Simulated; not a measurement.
# HfCl4 (hafnium tetrachloride) at revPBE/def2-SVP (core potential)

Aim: the vertical singlet–triplet gap of HfCl4 (hafnium tetrachloride) at revPBE/def2-SVP (core potential), from 2 runs. 

Program for the calculation: unnamed code.

## (1) The molecule

HfCl4 has 5 atoms, charge 0, and is taken as a singlet. As SMILES, `[Cl][Hf]([Cl])([Cl])[Cl]`. The shape is that of a PBE0-D4/def2-TZVP optimisation.

Bond lengths: Cl1–Hf2 2.318 Å, Hf2–Cl3 2.318 Å, Hf2–Cl4 2.318 Å, Hf2–Cl5 2.318 Å. Angles: Cl1–Hf2–Cl3 109.5°, Cl1–Hf2–Cl4 109.5°, Cl1–Hf2–Cl5 109.5°, Cl3–Hf2–Cl4 109.5°, Cl3–Hf2–Cl5 109.5°, Cl4–Hf2–Cl5 109.5°.

## (2) A single-point energy at revPBE/def2-SVP (core potential)

Contents of input.yaml:

```yaml
crystal:
  periodic: [false, false, false]
  atoms:
    - symbol: Cl
      position_ang: [-0.049920, -0.218520, 2.307050]
    - symbol: Hf
      position_ang: [0.000120, -0.000030, 0.000030]
    - symbol: Cl
      position_ang: [1.506260, -1.521760, -0.888040]
    - symbol: Cl
      position_ang: [-2.112190, -0.411630, -0.860750]
    - symbol: Cl
      position_ang: [0.655730, 2.151940, -0.558290]
basis:
  gaussian:
    orbitals: def2-SVP
accuracy: high
output: {orbitals: {seedname: orbitals}}
hamiltonian:
  xc: {name: revPBE}
```

Launch:

```sh
$ dft run input.yaml --threads 1 --pin off --max-ram 3480MiB --events-out events.jsonl --progress --plain --runs-dir runs
```

The program printed:

```text
Warning: RAYON_NUM_THREADS=1 ignored (pool sized by the plan → 1); use --threads N
Functional definition: revPBE
  name "revPBE"
  parameter kappa = 1.245
  parameter beta = 0.06672455060314922
  exchange = pbe_x(kappa = kappa, mu = beta*pi^2/3)
  correlation = pbe_c(beta = beta)
2067 factors; integrals over basis functions are off by at most 3.9e-8 eV
mean field evaluation 1: about -51381.7494 eV, gradient 1.8e1 eV
mean field evaluation 2: about -51380.7749 eV, gradient 2.7e1 eV
mean field evaluation 4: about -51382.5555 eV, gradient 1.0e0 eV
mean field evaluation 8: about -51382.5637 eV, gradient 2.9e-3 eV
mean field evaluation 16: about -51382.5637 eV, gradient 2.6e-7 eV
mean field -51382.56369936 eV, -1888.2743875991 hartree, gradient 9.6e-8 eV, S^2 0.000000; 0 other end points of the search recorded, 0 dependent functions left out
reference -51382.56370649 eV, -1888.2743878609 hartree; 40, 40 occupied and 64, 64 virtual orbitals, 2067 factors
Total energy: -51382.56370649 eV, -1888.2743878609 hartree
```

Wall time 4.2 s (1 thread of AMD EPYC 9R45 (Zen 5), shared host); peak memory 0.31 GiB.

## (3) The triplet, same level

Contents of run.yaml:

```yaml
crystal:
  periodic: [false, false, false]
  atoms:
    - {symbol: Cl, position_ang: [-0.049920, -0.218520, 2.307050]}
    - {symbol: Hf, position_ang: [0.000120, -0.000030, 0.000030]}
    - {symbol: Cl, position_ang: [1.506260, -1.521760, -0.888040]}
    - {symbol: Cl, position_ang: [-2.112190, -0.411630, -0.860750]}
    - {symbol: Cl, position_ang: [0.655730, 2.151940, -0.558290]}
basis:
  gaussian:
    orbitals: def2-SVP
magnetization:
  spin_polarized: true
  initial_magnetization: 2
hamiltonian:
  xc: {name: revPBE}
accuracy: high
output: {orbitals: {seedname: orbitals}}
```

Launch:

```sh
$ dft run run.yaml --threads 1 --pin off --max-ram 3480MiB --events-out events.jsonl --progress --plain --runs-dir runs
```

The program printed:

```text
Warning: RAYON_NUM_THREADS=1 ignored (pool sized by the plan → 1); use --threads N
[... 6 set-up lines as earlier in the session ...]
2067 factors; integrals over basis functions are off by at most 3.9e-8 eV
mean field evaluation 1: about -51375.3929 eV, gradient 1.6e1 eV
mean field evaluation 2: about -51362.3192 eV, gradient 4.0e1 eV
mean field evaluation 4: about -51375.5428 eV, gradient 1.3e1 eV
mean field evaluation 8: about -51376.4126 eV, gradient 7.9e0 eV
mean field evaluation 16: about -51377.0328 eV, gradient 6.4e-4 eV
mean field evaluation 32: about -51376.3403 eV, gradient 4.6e0 eV
mean field evaluation 64: about -51376.9405 eV, gradient 8.7e-1 eV
mean field evaluation 96: about -51376.1039 eV, gradient 1.9e-1 eV
mean field evaluation 128: about -51376.9615 eV, gradient 1.4e-1 eV
mean field -51377.03281045 eV, -1888.0711311805 hartree, gradient 2.2e-8 eV, S^2 2.002348; 9 other end points of the search recorded, 0 dependent functions left out
reference -51377.03281757 eV, -1888.0711314419 hartree; 41, 39 occupied and 63, 65 virtual orbitals, 2067 factors
Total energy: -51377.03281757 eV, -1888.0711314419 hartree
```

Run time: 42 s. Hardware: 1 thread of AMD EPYC 9R45 (Zen 5), shared host; peak memory 0.45 GiB.

## (4) What came out

Level: revPBE/def2-SVP (core potential).

| quantity | value |
| --- | --- |
| singlet: total energy | -1888.27439 Eh |
| singlet: HOMO energy | -8.27 eV |
| singlet: LUMO energy | -2.85 eV |
| singlet: HOMO–LUMO gap | 5.42 eV |
| triplet: total energy | -1888.07113 Eh |
| triplet: HOMO energy (highest over α and β) | -2.32 eV |
| triplet: ⟨S²⟩ | 2.002 |
| vertical energy of the triplet above the singlet | 5.531 eV |

What this shows: At this shape the triplet lies 5.53 eV (128 kcal/mol) above the singlet.
